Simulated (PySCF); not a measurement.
# C6H6N6Ti (+2): ligand-field states

Aim: compute the ligand-field states of C6H6N6Ti (+2).

Programs: PySCF 2.14.0, with routines of our own; each step states its level. All values are computed. Atoms count from 0.

## Step 1: The starting structure

19 atoms, charge 2, states of the metal's open shell are computed; geometry from: model geometry, bond lengths from ionic radii.

## Step 2: Ligand-field states: state-averaged CASSCF

What the job is given:

```
{"job": {"kind": "lf", "basis": {"metal": "x2c-TZVPall", "ligand": "x2c-SVPall"}, "nevpt": true}, "charge": 2, "metal": "Ti", "open_shell": "d2"}
Ti     0.000000     0.000000     0.000000
N      0.000000     0.000000     2.280000
C      0.000000     0.000000     3.430000
H      0.000000     0.000000     4.510000
N      0.000000     0.000000    -2.280000
C      0.000000     0.000000    -3.430000
H      0.000000     0.000000    -4.510000
N      2.280000     0.000000     0.000000
C      3.430000     0.000000     0.000000
H      4.510000     0.000000     0.000000
N     -2.280000     0.000000     0.000000
C     -3.430000     0.000000     0.000000
H     -4.510000     0.000000     0.000000
N      0.000000     2.280000     0.000000
C      0.000000     3.430000     0.000000
H      0.000000     4.510000     0.000000
N     -0.000000    -2.280000     0.000000
C     -0.000000    -3.430000     0.000000
H     -0.000000    -4.510000     0.000000
```

Level: state-averaged CASSCF of the metal d shell, SC-NEVPT2 on the averaged canonical orbitals, state-interaction spin-orbit coupling.

Launch:

```console
$ OMP_NUM_THREADS=1 python lf_run.py task.json out
```

The driver reads the jobs from task.json and runs them one after another.

The log of the run:

```text
basis functions 246, electrons 104, active (2e, 5o)
stage 1: DIIS on the effective Fock matrix, level shift 0.30
cycle   1  E = -1408.4044765118  dE = -1.408e+03  max|g| = 7.047e-01
cycle   2  E = -1409.3306398683  dE = -9.262e-01  max|g| = 2.501e-01
cycle   3  E = -1409.4782621913  dE = -1.476e-01  max|g| = 1.144e-01
cycle   4  E = -1409.5133162221  dE = -3.505e-02  max|g| = 5.943e-02
cycle   5  E = -1409.5213629871  dE = -8.047e-03  max|g| = 2.843e-02
cycle   6  E = -1409.5239922486  dE = -2.629e-03  max|g| = 1.106e-02
cycle   7  E = -1409.5246359020  dE = -6.437e-04  max|g| = 5.219e-03
cycle   8  E = -1409.5247524041  dE = -1.165e-04  max|g| = 2.570e-03
cycle   9  E = -1409.5247747076  dE = -2.230e-05  max|g| = 1.281e-03
cycle  10  E = -1409.5247790970  dE = -4.389e-06  max|g| = 6.817e-04
cycle  11  E = -1409.5247799804  dE = -8.834e-07  max|g| = 3.196e-04
cycle  12  E = -1409.5247801558  dE = -1.754e-07  max|g| = 1.357e-04
cycle  13  E = -1409.5247801897  dE = -3.386e-08  max|g| = 6.122e-05
cycle  14  E = -1409.5247801968  dE = -7.072e-09  max|g| = 3.501e-05
cycle  15  E = -1409.5247801983  dE = -1.514e-09  max|g| = 1.261e-05
cycle  16  E = -1409.5247801986  dE = -3.483e-10  max|g| = 6.370e-06
converged average energy = -1409.5247801986

 mult deg   label        CASSCF/cm-1   NEVPT2/cm-1
   3   3   3T1g                0.0           0.0
   1   3   1T2g            10712.3        8930.6
   1   2   1Eg             10993.7        9132.6
   3   3   3T2g            11222.7       13791.5
   1   1   1A1g            22297.1       19505.4
   3   3   3T1g            22147.4       22069.7
   1   3   1T2g            24383.4       24682.6
   1   3   1T1g            27082.4       27334.5
   3   1   3A2g            24508.1       28936.8
   1   2   1Eg             38670.3       40748.0
   1   1   1A1g            56563.0       53161.4

spin-orbit levels / cm-1
      0.00  x2  3T1g 1.00
      1.92  x3  3T1g 1.00
    153.30  x3  3T1g 1.00
    228.76  x1  3T1g 1.00
   9004.96  x3  1T2g 1.00
   9211.29  x2  1Eg 1.00
  13817.16  x1  3T2g 1.00
  13847.60  x3  3T2g 1.00
  13898.23  x3  3T2g 1.00
  13899.45  x2  3T2g 1.00
  19580.36  x1  1A1g 1.00
  22055.56  x1  3T1g 1.00
  22100.73  x3  3T1g 1.00
  22196.39  x3  3T1g 1.00
  22198.78  x2  3T1g 1.00
  24761.42  x3  1T2g 1.00
  27414.49  x3  1T1g 1.00
  29021.21  x3  3A2g 1.00
  40828.96  x2  1Eg 1.00
  53242.90  x1  1A1g 1.00
```

It took 35 s on 1 thread of Arm Neoverse V1, shared host; peak memory 0.71 GiB.

In short:

```
             quantity     value
spin-orbit constant ζ  116 cm⁻¹
```

Powder susceptibility:

```csv
T (K),χT (cm³ K/mol),μ(eff)
2,0.093,0.86
5,0.121,0.98
10,0.154,1.11
20,0.216,1.31
30,0.277,1.49
50,0.399,1.79
75,0.542,2.08
100,0.665,2.31
150,0.848,2.60
200,0.969,2.78
250,1.051,2.90
300,1.111,2.98
```

Orbitals, density, ELF and potential are computed afterwards from the orbital file.

The spin density lies nearest to Ti0 90 %.

## Step 3: Ligand-field states: state-averaged CASSCF (bond length × 0.92)

What the job is given:

```
{"job": {"kind": "lf", "basis": {"metal": "x2c-TZVPall", "ligand": "x2c-SVPall"}, "nevpt": true, "reuse": true}, "charge": 2, "metal": "Ti", "open_shell": "d2"}
Ti     0.000000     0.000000     0.000000
N      0.000000     0.000000     2.097600
C      0.000000     0.000000     3.247600
H      0.000000     0.000000     4.327600
N      0.000000     0.000000    -2.097600
C      0.000000     0.000000    -3.247600
H      0.000000     0.000000    -4.327600
N      2.097600     0.000000     0.000000
C      3.247600     0.000000     0.000000
H      4.327600     0.000000     0.000000
N     -2.097600     0.000000     0.000000
C     -3.247600     0.000000     0.000000
H     -4.327600     0.000000     0.000000
N      0.000000     2.097600     0.000000
C      0.000000     3.247600     0.000000
H      0.000000     4.327600     0.000000
N     -0.000000    -2.097600     0.000000
C     -0.000000    -3.247600     0.000000
H     -0.000000    -4.327600     0.000000
```

With the program's defaults for keys left out, this is: state-averaged CASSCF of the metal d shell, SC-NEVPT2 on the averaged canonical orbitals, state-interaction spin-orbit coupling.

The log of the run:

```text
basis functions 246, electrons 104, active (2e, 5o)
start from the orbitals of the previous structure
stage 1: DIIS on the effective Fock matrix, level shift 0.30
cycle   1  E = -1402.3862859858  dE = -1.402e+03  max|g| = 6.544e+00
cycle   2  E = -1409.1278190064  dE = -6.742e+00  max|g| = 8.682e-01
cycle   3  E = -1409.4235229594  dE = -2.957e-01  max|g| = 1.887e-01
cycle   4  E = -1409.4502340862  dE = -2.671e-02  max|g| = 3.941e-02
cycle   5  E = -1409.4536891380  dE = -3.455e-03  max|g| = 9.301e-03
cycle   6  E = -1409.4541209575  dE = -4.318e-04  max|g| = 5.081e-03
cycle   7  E = -1409.4542367092  dE = -1.158e-04  max|g| = 2.647e-03
cycle   8  E = -1409.4542715854  dE = -3.488e-05  max|g| = 1.218e-03
cycle   9  E = -1409.4542808939  dE = -9.308e-06  max|g| = 5.430e-04
cycle  10  E = -1409.4542832026  dE = -2.309e-06  max|g| = 2.452e-04
cycle  11  E = -1409.4542836990  dE = -4.964e-07  max|g| = 1.074e-04
cycle  12  E = -1409.4542837924  dE = -9.335e-08  max|g| = 4.929e-05
cycle  13  E = -1409.4542838079  dE = -1.550e-08  max|g| = 2.006e-05
cycle  14  E = -1409.4542838100  dE = -2.166e-09  max|g| = 8.426e-06
converged average energy = -1409.4542838100

 mult deg   label        CASSCF/cm-1   NEVPT2/cm-1
   3   3   3T1g                0.0           0.0
   1   3   1T2g             9216.2        7589.5
   1   2   1Eg              9467.7        7743.8
   1   1   1A1g            20780.0       17111.3
   3   3   3T2g            19431.6       24659.1
   3   3   3T1g            29131.6       31673.7
   1   3   1T2g            31077.0       33918.3
   1   3   1T1g            33936.4       36526.8
   3   1   3A2g            42525.5       50889.8
   1   2   1Eg             56409.9       62272.5
   1   1   1A1g            72155.8       72852.7

spin-orbit levels / cm-1
      0.00  x2  3T1g 1.00
      0.87  x3  3T1g 1.00
    127.40  x3  3T1g 1.00
    189.89  x1  3T1g 1.00
   7653.86  x3  1T2g 1.00
   7809.07  x2  1Eg 1.00
  17176.11  x1  1A1g 1.00
  24676.31  x1  3T2g 1.00
  24700.84  x3  3T2g 1.00
  24748.46  x3  3T2g 1.00
  24748.90  x2  3T2g 1.00
  31661.66  x1  3T1g 1.00
  31700.26  x3  3T1g 1.00
  31776.22  x3  3T1g 1.00
  31778.62  x2  3T1g 1.00
  33985.44  x3  1T2g 1.00
  36592.63  x3  1T1g 1.00
  50956.81  x3  3A2g 1.00
  62338.88  x2  1Eg 1.00
  72919.22  x1  1A1g 1.00
```

It took 26 s on 1 thread of Arm Neoverse V1, shared host; peak memory 0.67 GiB.

Key values:

```csv
quantity,value
spin-orbit constant ζ,110 cm⁻¹
```

Powder susceptibility:

| T (K) | χT (cm³ K/mol) | μ(eff) |
| --- | --- | --- |
| 2 | 0.144 | 1.07 |
| 20 | 0.270 | 1.47 |
| 100 | 0.733 | 2.42 |
| 300 | 1.101 | 2.97 |

## Step 4: Ligand-field states: state-averaged CASSCF (bond length × 0.95)

What the job is given:

```
{"job": {"kind": "lf", "basis": {"metal": "x2c-TZVPall", "ligand": "x2c-SVPall"}, "nevpt": true, "reuse": true}, "charge": 2, "metal": "Ti", "open_shell": "d2"}
Ti     0.000000     0.000000     0.000000
N      0.000000     0.000000     2.166000
C      0.000000     0.000000     3.316000
H      0.000000     0.000000     4.396000
N      0.000000     0.000000    -2.166000
C      0.000000     0.000000    -3.316000
H      0.000000     0.000000    -4.396000
N      2.166000     0.000000     0.000000
C      3.316000     0.000000     0.000000
H      4.396000     0.000000     0.000000
N     -2.166000     0.000000     0.000000
C     -3.316000     0.000000     0.000000
H     -4.396000     0.000000     0.000000
N      0.000000     2.166000     0.000000
C      0.000000     3.316000     0.000000
H      0.000000     4.396000     0.000000
N     -0.000000    -2.166000     0.000000
C     -0.000000    -3.316000     0.000000
H     -0.000000    -4.396000     0.000000
```

Level: state-averaged CASSCF of the metal d shell, SC-NEVPT2 on the averaged canonical orbitals, state-interaction spin-orbit coupling.

The log of the run:

```text
basis functions 246, electrons 104, active (2e, 5o)
start from the orbitals of the previous structure
stage 1: DIIS on the effective Fock matrix, level shift 0.30
cycle   1  E = -1407.7532952183  dE = -1.408e+03  max|g| = 3.869e+00
cycle   2  E = -1409.4237083947  dE = -1.670e+00  max|g| = 4.934e-01
cycle   3  E = -1409.4858646705  dE = -6.216e-02  max|g| = 8.512e-02
cycle   4  E = -1409.4900626304  dE = -4.198e-03  max|g| = 1.734e-02
cycle   5  E = -1409.4906544750  dE = -5.918e-04  max|g| = 3.985e-03
cycle   6  E = -1409.4907400811  dE = -8.561e-05  max|g| = 2.238e-03
cycle   7  E = -1409.4907643896  dE = -2.431e-05  max|g| = 1.153e-03
cycle   8  E = -1409.4907727365  dE = -8.347e-06  max|g| = 5.572e-04
cycle   9  E = -1409.4907749765  dE = -2.240e-06  max|g| = 2.465e-04
cycle  10  E = -1409.4907754883  dE = -5.118e-07  max|g| = 1.056e-04
cycle  11  E = -1409.4907755850  dE = -9.669e-08  max|g| = 4.960e-05
cycle  12  E = -1409.4907756035  dE = -1.850e-08  max|g| = 2.217e-05
cycle  13  E = -1409.4907756063  dE = -2.843e-09  max|g| = 1.056e-05
cycle  14  E = -1409.4907756067  dE = -4.218e-10  max|g| = 5.562e-06
converged average energy = -1409.4907756067

 mult deg   label        CASSCF/cm-1   NEVPT2/cm-1
   3   3   3T1g                0.0           0.0
   1   3   1T2g             9891.2        8187.2
   1   2   1Eg             10124.4        8336.6
   1   1   1A1g            21665.7       18290.9
   3   3   3T2g            15812.0       19811.5
   3   3   3T1g            26034.0       27358.7
   1   3   1T2g            28120.2       29783.6
   1   3   1T1g            30939.5       32441.3
   3   1   3A2g            34522.3       41124.4
   1   2   1Eg             48530.9       52699.2
   1   1   1A1g            65030.3       63966.2

spin-orbit levels / cm-1
      0.00  x2  3T1g 1.00
      1.19  x3  3T1g 1.00
    138.23  x3  3T1g 1.00
    206.13  x1  3T1g 1.00
   8256.49  x3  1T2g 1.00
   8407.49  x2  1Eg 1.00
  18360.83  x1  1A1g 1.00
  19832.00  x1  3T2g 1.00
  19858.31  x3  3T2g 1.00
  19908.05  x3  3T2g 1.00
  19908.72  x2  3T2g 1.00
  27344.73  x1  3T1g 1.00
  27387.02  x3  3T1g 1.00
  27471.05  x3  3T1g 1.00
  27473.48  x2  3T1g 1.00
  29856.16  x3  1T2g 1.00
  32512.99  x3  1T1g 1.00
  41197.87  x3  3A2g 1.00
  52771.50  x2  1Eg 1.00
  64038.79  x1  1A1g 1.00
```

Run time: 26 s. Hardware: 1 thread of Arm Neoverse V1, shared host; peak memory 0.67 GiB.

Key values:

```
             quantity     value
spin-orbit constant ζ  113 cm⁻¹
```

Powder susceptibility:

| T (K) | χT (cm³ K/mol) | μ(eff) |
| --- | --- | --- |
| 2 | 0.124 | 0.99 |
| 20 | 0.246 | 1.40 |
| 100 | 0.703 | 2.37 |
| 300 | 1.104 | 2.97 |

## Step 5: Ligand-field states: state-averaged CASSCF (bond length × 0.98)

What the job is given:

```
{"job": {"kind": "lf", "basis": {"metal": "x2c-TZVPall", "ligand": "x2c-SVPall"}, "nevpt": true, "reuse": true}, "charge": 2, "metal": "Ti", "open_shell": "d2"}
Ti     0.000000     0.000000     0.000000
N      0.000000     0.000000     2.234400
C      0.000000     0.000000     3.384400
H      0.000000     0.000000     4.464400
N      0.000000     0.000000    -2.234400
C      0.000000     0.000000    -3.384400
H      0.000000     0.000000    -4.464400
N      2.234400     0.000000     0.000000
C      3.384400     0.000000     0.000000
H      4.464400     0.000000     0.000000
N     -2.234400     0.000000     0.000000
C     -3.384400     0.000000     0.000000
H     -4.464400     0.000000     0.000000
N      0.000000     2.234400     0.000000
C      0.000000     3.384400     0.000000
H      0.000000     4.464400     0.000000
N     -0.000000    -2.234400     0.000000
C     -0.000000    -3.384400     0.000000
H     -0.000000    -4.464400     0.000000
```

Method: state-averaged CASSCF of the metal d shell, SC-NEVPT2 on the averaged canonical orbitals, state-interaction spin-orbit coupling.

The log of the run:

```text
basis functions 246, electrons 104, active (2e, 5o)
start from the orbitals of the previous structure
stage 1: DIIS on the effective Fock matrix, level shift 0.30
cycle   1  E = -1408.3413929783  dE = -1.408e+03  max|g| = 2.788e+00
cycle   2  E = -1409.4669311958  dE = -1.126e+00  max|g| = 3.852e-01
cycle   3  E = -1409.5108065638  dE = -4.388e-02  max|g| = 6.745e-02
cycle   4  E = -1409.5140435960  dE = -3.237e-03  max|g| = 1.286e-02
cycle   5  E = -1409.5144354362  dE = -3.918e-04  max|g| = 3.958e-03
cycle   6  E = -1409.5145014080  dE = -6.597e-05  max|g| = 2.151e-03
cycle   7  E = -1409.5145186610  dE = -1.725e-05  max|g| = 1.067e-03
cycle   8  E = -1409.5145235584  dE = -4.897e-06  max|g| = 5.302e-04
cycle   9  E = -1409.5145247587  dE = -1.200e-06  max|g| = 2.374e-04
cycle  10  E = -1409.5145250197  dE = -2.610e-07  max|g| = 1.042e-04
cycle  11  E = -1409.5145250671  dE = -4.735e-08  max|g| = 4.493e-05
cycle  12  E = -1409.5145250753  dE = -8.212e-09  max|g| = 1.976e-05
cycle  13  E = -1409.5145250766  dE = -1.244e-09  max|g| = 8.870e-06
converged average energy = -1409.5145250766

 mult deg   label        CASSCF/cm-1   NEVPT2/cm-1
   3   3   3T1g                0.0           0.0
   1   3   1T2g            10425.7        8667.6
   1   2   1Eg             10678.9        8840.9
   3   3   3T2g            12869.0       15931.4
   1   1   1A1g            22158.3       19130.2
   3   3   3T1g            23534.9       23937.6
   1   3   1T2g            25719.3       26487.5
   1   3   1T1g            28475.0       29154.7
   3   1   3A2g            28086.2       33278.8
   1   2   1Eg             42191.5       45003.7
   1   1   1A1g            59507.5       56948.5

spin-orbit levels / cm-1
      0.00  x2  3T1g 1.00
      1.60  x3  3T1g 1.00
    147.71  x3  3T1g 1.00
    220.36  x1  3T1g 1.00
   8740.66  x3  1T2g 1.00
   8916.72  x2  1Eg 1.00
  15955.04  x1  3T2g 1.00
  15983.43  x3  3T2g 1.00
  16034.29  x3  3T2g 1.00
  16035.26  x2  3T2g 1.00
  19204.10  x1  1A1g 1.00
  23922.67  x1  3T1g 1.00
  23967.62  x3  3T1g 1.00
  24058.90  x3  3T1g 1.00
  24061.33  x2  3T1g 1.00
  26564.42  x3  1T2g 1.00
  29231.58  x3  1T1g 1.00
  33358.59  x3  3A2g 1.00
  45081.44  x2  1Eg 1.00
  57026.59  x1  1A1g 1.00
```

It took 25 s on 1 thread of Arm Neoverse V1, shared host; peak memory 0.67 GiB.

Key values:

```
             quantity     value
spin-orbit constant ζ  115 cm⁻¹
```

Powder susceptibility:

| T (K) | χT (cm³ K/mol) | μ(eff) |
| --- | --- | --- |
| 2 | 0.105 | 0.92 |
| 20 | 0.227 | 1.35 |
| 100 | 0.679 | 2.33 |
| 300 | 1.108 | 2.98 |

## Step 6: Ligand-field states: state-averaged CASSCF (bond length × 1.02)

What the job is given:

```
{"job": {"kind": "lf", "basis": {"metal": "x2c-TZVPall", "ligand": "x2c-SVPall"}, "nevpt": true, "reuse": true}, "charge": 2, "metal": "Ti", "open_shell": "d2"}
Ti     0.000000     0.000000     0.000000
N      0.000000     0.000000     2.325600
C      0.000000     0.000000     3.475600
H      0.000000     0.000000     4.555600
N      0.000000     0.000000    -2.325600
C      0.000000     0.000000    -3.475600
H      0.000000     0.000000    -4.555600
N      2.325600     0.000000     0.000000
C      3.475600     0.000000     0.000000
H      4.555600     0.000000     0.000000
N     -2.325600     0.000000     0.000000
C     -3.475600     0.000000     0.000000
H     -4.555600     0.000000     0.000000
N      0.000000     2.325600     0.000000
C      0.000000     3.475600     0.000000
H      0.000000     4.555600     0.000000
N     -0.000000    -2.325600     0.000000
C     -0.000000    -3.475600     0.000000
H     -0.000000    -4.555600     0.000000
```

Level: state-averaged CASSCF of the metal d shell, SC-NEVPT2 on the averaged canonical orbitals, state-interaction spin-orbit coupling.

The log of the run:

```text
basis functions 246, electrons 104, active (2e, 5o)
start from the orbitals of the previous structure
stage 1: DIIS on the effective Fock matrix, level shift 0.30
cycle   1  E = -1408.2443564523  dE = -1.408e+03  max|g| = 2.590e+00
cycle   2  E = -1409.4737257287  dE = -1.229e+00  max|g| = 3.854e-01
cycle   3  E = -1409.5264314129  dE = -5.271e-02  max|g| = 6.696e-02
cycle   4  E = -1409.5307663148  dE = -4.335e-03  max|g| = 1.226e-02
cycle   5  E = -1409.5312984732  dE = -5.322e-04  max|g| = 5.208e-03
cycle   6  E = -1409.5313901505  dE = -9.168e-05  max|g| = 2.752e-03
cycle   7  E = -1409.5314121069  dE = -2.196e-05  max|g| = 1.372e-03
cycle   8  E = -1409.5314174717  dE = -5.365e-06  max|g| = 6.843e-04
cycle   9  E = -1409.5314186109  dE = -1.139e-06  max|g| = 3.085e-04
cycle  10  E = -1409.5314188397  dE = -2.288e-07  max|g| = 1.394e-04
cycle  11  E = -1409.5314188780  dE = -3.827e-08  max|g| = 6.086e-05
cycle  12  E = -1409.5314188844  dE = -6.470e-09  max|g| = 2.676e-05
cycle  13  E = -1409.5314188855  dE = -1.032e-09  max|g| = 1.210e-05
cycle  14  E = -1409.5314188857  dE = -1.944e-10  max|g| = 5.346e-06
converged average energy = -1409.5314188857

 mult deg   label        CASSCF/cm-1   NEVPT2/cm-1
   3   3   3T1g                0.0           0.0
   1   3   1T2g            10949.1        9148.6
   1   2   1Eg             11267.3        9388.1
   3   3   3T2g             9791.8       11952.7
   1   1   1A1g            22308.9       19742.4
   3   3   3T1g            20949.6       20478.1
   1   3   1T2g            23232.1       23145.4
   3   1   3A2g            21407.6       25192.4
   1   3   1T1g            25862.6       25763.9
   1   2   1Eg             35624.3       37085.1
   1   1   1A1g            54113.2       49989.5

spin-orbit levels / cm-1
      0.00  x2  3T1g 1.00
      2.29  x3  3T1g 1.00
    158.34  x3  3T1g 1.00
    236.34  x1  3T1g 1.00
   9222.14  x3  1T2g 1.00
   9469.41  x2  1Eg 1.00
  11980.25  x1  3T2g 1.00
  12014.57  x3  3T2g 1.00
  12062.92  x3  3T2g 1.00
  12064.47  x2  3T2g 1.00
  19808.58  x1  1A1g 0.97
  20474.57  x1  3T1g 0.97
  20510.14  x3  3T1g 1.00
  20609.83  x3  3T1g 1.00
  20612.16  x2  3T1g 1.00
  23223.65  x3  1T2g 1.00
  25283.39  x3  3A2g 1.00
  25846.84  x3  1T1g 1.00
  37169.11  x2  1Eg 1.00
  50074.12  x1  1A1g 1.00
```

Run time: 26 s. Hardware: 1 thread of Arm Neoverse V1, shared host; peak memory 0.67 GiB.

From this job:

```
             quantity     value
spin-orbit constant ζ  118 cm⁻¹
```

Powder susceptibility:

| T (K) | χT (cm³ K/mol) | μ(eff) |
| --- | --- | --- |
| 2 | 0.082 | 0.81 |
| 20 | 0.206 | 1.28 |
| 100 | 0.653 | 2.29 |
| 300 | 1.114 | 2.98 |

(Part 1 of 2 ends here.)
